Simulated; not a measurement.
# C2H6SSi: molecular dynamics, part 2 of 2

Aim: follow the molecule's vibrations and see whether its bonds hold. The start is relaxed first. Runs: 40 steps of 3 fs under a Langevin thermostat at 300 K; 150 steps of 0.5 fs under a Nosé-Hoover thermostat at 500 K. SMILES of the start: CC[Si]S.

RKS revPBE/6-31G.

## Step 6: More of the same log: dynamics from the start

The log, continued, shortened:

```text
md step    75: t =    37.50 fs  T =   227.5 K  F+E_penalty+E_count = -20877.56238912 eV  E_kin = 0.235251 eV  conserved = -20877.34341035 eV  (21 SCF iters)
[...]
md step    94: t =    47.00 fs  T =   243.2 K  F+E_penalty+E_count = -20877.56905720 eV  E_kin = 0.251502 eV  conserved = -20877.34299931 eV  (20 SCF iters)
[...]
md step   113: t =    56.50 fs  T =   335.9 K  F+E_penalty+E_count = -20877.65436138 eV  E_kin = 0.347296 eV  conserved = -20877.34468054 eV  (20 SCF iters)
[...]
md step   132: t =    66.00 fs  T =   292.1 K  F+E_penalty+E_count = -20877.59608662 eV  E_kin = 0.302022 eV  conserved = -20877.34480573 eV  (19 SCF iters)
[...]
md step   149: t =    74.50 fs  T =   274.2 K  F+E_penalty+E_count = -20877.55899294 eV  E_kin = 0.283542 eV  conserved = -20877.34346552 eV  (20 SCF iters)
[...]
Atom 1 at    -0.220417     0.149084     0.366577 Å, force    -0.188481    -0.171906    -1.867831 eV/Å
Atom 2 at     1.037404    -1.388636     0.583222 Å, force    -0.282694     0.030063     0.038974 eV/Å
Atom 3 at    -0.290790    -3.136577    -0.091273 Å, force     0.328546    -0.124081     0.101409 eV/Å
Atom 4 at    -0.075874     2.096178    -0.651057 Å, force    -1.669815     1.021807    -0.812087 eV/Å
Atom 5 at     1.204635     1.029481    -1.141880 Å, force    -0.679899     0.290154     1.079109 eV/Å
Atom 6 at     1.200355     1.971111     0.393386 Å, force     0.169422    -0.735720     0.584317 eV/Å
Atom 7 at    -0.623435     0.490427     1.288579 Å, force    -0.678219     0.092523     1.604863 eV/Å
Atom 8 at    -1.114033    -0.102601    -0.309163 Å, force     0.931282     0.137015     0.676232 eV/Å
Atom 9 at    -1.532634    -2.606465    -0.397771 Å, force    -0.186957     0.203412    -0.030778 eV/Å
Dipole moment:    -0.275621     0.598573    -0.000086 e Å
Checks for a lower state left out: stability, starts, cluster_reference, orbital_swaps, neighbouring_geometries, increment
```

Wall time 2.8 min (1 thread of Intel Xeon 6975P-C (Granite Rapids), shared host); peak memory 0.11 GiB.

## Step 7: What the atoms did

One step in 6; energies are changes from step 0:

```csv
time (fs),T (K),potential energy change (meV/atom),conserved energy change (meV/atom)
0.0,500,0.0,0.00
3.0,249,26.3,0.36
6.0,312,19.6,0.10
9.0,233,28.0,0.37
12.0,392,11.4,0.12
15.0,226,28.9,0.31
18.0,254,26.0,0.15
21.0,312,20.1,0.16
24.0,311,20.5,0.27
27.0,299,21.8,0.20
30.0,203,32.1,0.31
33.0,357,16.1,0.03
36.0,220,30.8,0.33
39.0,280,24.6,0.14
42.0,157,37.8,0.40
45.0,335,19.5,0.10
48.0,245,29.3,0.28
51.0,301,23.7,0.13
54.0,229,31.7,0.31
57.0,307,24.0,0.22
60.0,253,30.1,0.25
63.0,231,32.7,0.20
66.0,292,26.7,0.13
69.0,288,27.9,0.30
72.0,338,23.2,0.21
75.0,251,33.0,0.33
```

time (fs), T (K) and a bar:
```
      0.0        500 ##############################
      3.5        239 ######
      6.5        298 ###########
     10.0        345 ################
     13.0        298 ###########
     16.5        287 ##########
     19.5        176 
     23.0        388 ####################
     26.0        258 ########
     29.5        244 ######
     32.5        318 #############
     36.0        220 ####
     39.0        280 ##########
     42.5        178 
     45.5        314 #############
     49.0        277 #########
     52.0        245 ######
     55.5        347 ################
     58.5        238 ######
     62.0        279 ##########
     65.0        201 ##
     68.5        298 ###########
     71.5        330 ##############
     75.0        251 #######
```

## Step 8: Frames from the trajectory

Extended XYZ, with forces in eV/Å:

```xyz
10
time_fs=9.5 T=285 dE=0.2261
C     0.532    1.485    0.009    1.199   -0.219   -0.045
C    -0.174    0.105    0.068    1.862   -0.073   -2.314
Si    1.058   -1.410    0.453    0.402    0.171    0.228
S    -0.324   -3.162    0.040   -0.460    0.225   -0.238
H    -0.130    2.224   -0.368   -1.279    1.026   -0.693
H     1.411    1.538   -0.704   -0.514   -0.468    0.606
H     0.864    1.925    0.961    0.200   -0.483    0.377
H    -0.996    0.047    0.721   -1.595    0.166    1.316
H    -0.561   -0.084   -0.980    0.006   -0.043    0.606
H    -1.464   -2.479   -0.446    0.178   -0.302    0.156
10
time_fs=19.0 T=185 dE=0.3328
C     0.526    1.526   -0.041    2.149   -3.401    0.409
C    -0.165    0.114    0.129    0.527   -0.110   -2.308
Si    1.055   -1.417    0.469    0.300    0.287    0.307
S    -0.320   -3.163    0.020    0.066   -0.126   -0.028
H    -0.151    2.141   -0.547   -1.018    1.712   -0.729
H     1.443    1.299   -0.677   -0.663    0.878    0.420
H     0.872    1.851    0.955   -0.139    0.508   -0.228
H    -0.946    0.191    0.831   -1.407   -0.092    1.598
H    -0.713   -0.158   -0.839    0.487    0.294    0.585
H    -1.450   -2.529   -0.466   -0.303    0.050   -0.028
10
time_fs=28.0 T=323 dE=0.1932
C     0.529    1.474   -0.090    1.065    1.779    0.108
C    -0.181    0.132    0.159   -0.471   -0.135   -0.003
Si    1.060   -1.416    0.493   -0.022    0.262    0.051
S    -0.319   -3.165   -0.002   -0.015   -0.049   -0.021
H    -0.051    2.294   -0.586   -0.436   -0.771   -0.177
H     1.491    1.463   -0.693   -0.687   -0.503    0.434
H     0.794    2.020    0.857    0.119   -0.725   -0.100
H    -0.848    0.213    1.073    0.320   -0.092   -0.619
H    -0.835   -0.150   -0.703    0.102    0.165    0.280
H    -1.525   -2.614   -0.447    0.025    0.070    0.047
10
time_fs=37.5 T=227 dE=0.3007
C     0.554    1.479   -0.126   -1.452    0.426   -0.262
C    -0.197    0.144    0.178    0.050   -0.491    2.051
Si    1.065   -1.407    0.520   -0.580    0.185   -0.348
S    -0.319   -3.168   -0.026   -0.143    0.054    0.034
H    -0.207    2.124   -0.737    1.480   -0.476    1.026
H     1.482    1.342   -0.715   -0.208    0.067   -0.053
H     0.821    1.946    0.852   -0.079    0.243   -0.614
H    -0.733    0.198    1.237    0.669    0.125   -1.601
H    -0.994   -0.076   -0.537   -0.136   -0.170   -0.315
H    -1.586   -2.651   -0.387    0.400    0.038    0.082
10
time_fs=47.0 T=243 dE=0.2941
C     0.550    1.459   -0.153   -1.821    0.947   -0.651
C    -0.188    0.123    0.227    0.013    1.221    2.527
Si    1.054   -1.394    0.537   -0.228   -0.142   -0.161
S    -0.315   -3.172   -0.047    0.375    0.081    0.203
H    -0.147    2.160   -0.797    1.040   -1.131    1.115
H     1.390    1.222   -0.774    1.057    0.069   -0.723
H     0.897    2.058    0.715   -0.092   -0.311   -0.127
H    -0.687    0.333    1.273    0.545   -0.546   -1.315
H    -1.012   -0.075   -0.432   -0.681   -0.332   -0.767
H    -1.535   -2.578   -0.320   -0.207    0.144   -0.100
10
time_fs=56.0 T=352 dE=0.1903
C     0.549    1.420   -0.204   -1.061    0.881    0.576
C    -0.187    0.141    0.309    0.515    0.210   -0.630
Si    1.038   -1.385    0.547    0.489   -0.329    0.102
S    -0.307   -3.171   -0.064    0.040    0.430    0.134
H    -0.105    2.143   -0.755   -0.148   -0.546    0.212
H     1.377    1.260   -0.856    0.984   -0.714   -0.970
H     0.972    2.024    0.600    0.095    0.036    0.657
H    -0.703    0.305    1.260   -0.210    0.241    0.365
H    -0.936   -0.162   -0.420   -0.590   -0.064   -0.364
H    -1.492   -2.472   -0.302   -0.112   -0.145   -0.081
10
time_fs=65.5 T=245 dE=0.3158
C     0.560    1.401   -0.241    0.255   -2.175    0.870
C    -0.196    0.164    0.358    0.508   -1.346   -2.699
Si    1.034   -1.384    0.562    0.283   -0.134    0.208
S    -0.298   -3.159   -0.078   -0.327    0.540    0.008
H    -0.205    1.970   -0.694   -0.763    1.513   -0.773
H     1.307    1.079   -0.989   -0.009    0.256   -0.002
H     1.040    1.879    0.600    0.485    0.843    0.183
H    -0.722    0.378    1.239   -0.874    0.588    1.938
H    -0.974   -0.183   -0.374    0.183    0.232    0.228
H    -1.511   -2.474   -0.342    0.259   -0.318    0.039
10
time_fs=75.0 T=251 dE=0.3297
C     0.544    1.347   -0.243    2.257   -0.743   -1.374
C    -0.220    0.149    0.367   -0.189   -0.172   -1.868
Si    1.037   -1.389    0.583   -0.283    0.030    0.039
S    -0.291   -3.137   -0.091    0.329   -0.124    0.101
H    -0.076    2.096   -0.651   -1.670    1.022   -0.812
H     1.205    1.030   -1.142   -0.680    0.290    1.079
H     1.200    1.971    0.393    0.169   -0.736    0.584
H    -0.623    0.490    1.289   -0.678    0.092    1.605
H    -1.114   -0.103   -0.309    0.931    0.137    0.676
H    -1.533   -2.607   -0.398   -0.187    0.203   -0.031
```

On run 2: Against a set 500 K the second half averages 271 K with a spread of 48 K; 28 meV/atom has gone into potential energy, and a thermostat that acts over some 100 fs has not made it up in 75 fs. The conserved energy strays from its start by at most 0.42 meV/atom, 1.4 % of the mean kinetic energy, which is good for a step of 0.5 fs. No bond forms or breaks.

## Step 9: Results

What follows sums up all 2 parts.

```
                                     quantity                                      value
                      relaxation of the start                    8 moves, 1.169 eV lower
                                run 1: length                           40 steps of 3 fs
      run 1: temperature, first and last step                           270 and 191744 K
              run 1: temperature, second half      mean 128265 K, from 27521 to 210459 K
         run 1: potential energy, second half  +2629 meV/atom from this run's first step
                run 1: bonds formed or broken                                          6
                                run 2: length                        150 steps of 0.5 fs
      run 2: temperature, first and last step                              500 and 251 K
              run 2: temperature, second half              mean 271 K, from 157 to 352 K
         run 2: potential energy, second half    +28 meV/atom from this run's first step
run 2: largest change of the conserved energy                              0.42 meV/atom
                run 2: bonds formed or broken                                          0
```

Mean temperatures of the second halves: none that means anything (unstable run), 271 K. Bonds changed in run 1 (an artefact of the unstable or too long step). Averages from a run of 75 fs with 10 atoms are rough. The nuclei move classically, without zero-point motion, which matters most for hydrogen. In so small a basis the energies are only a sketch.
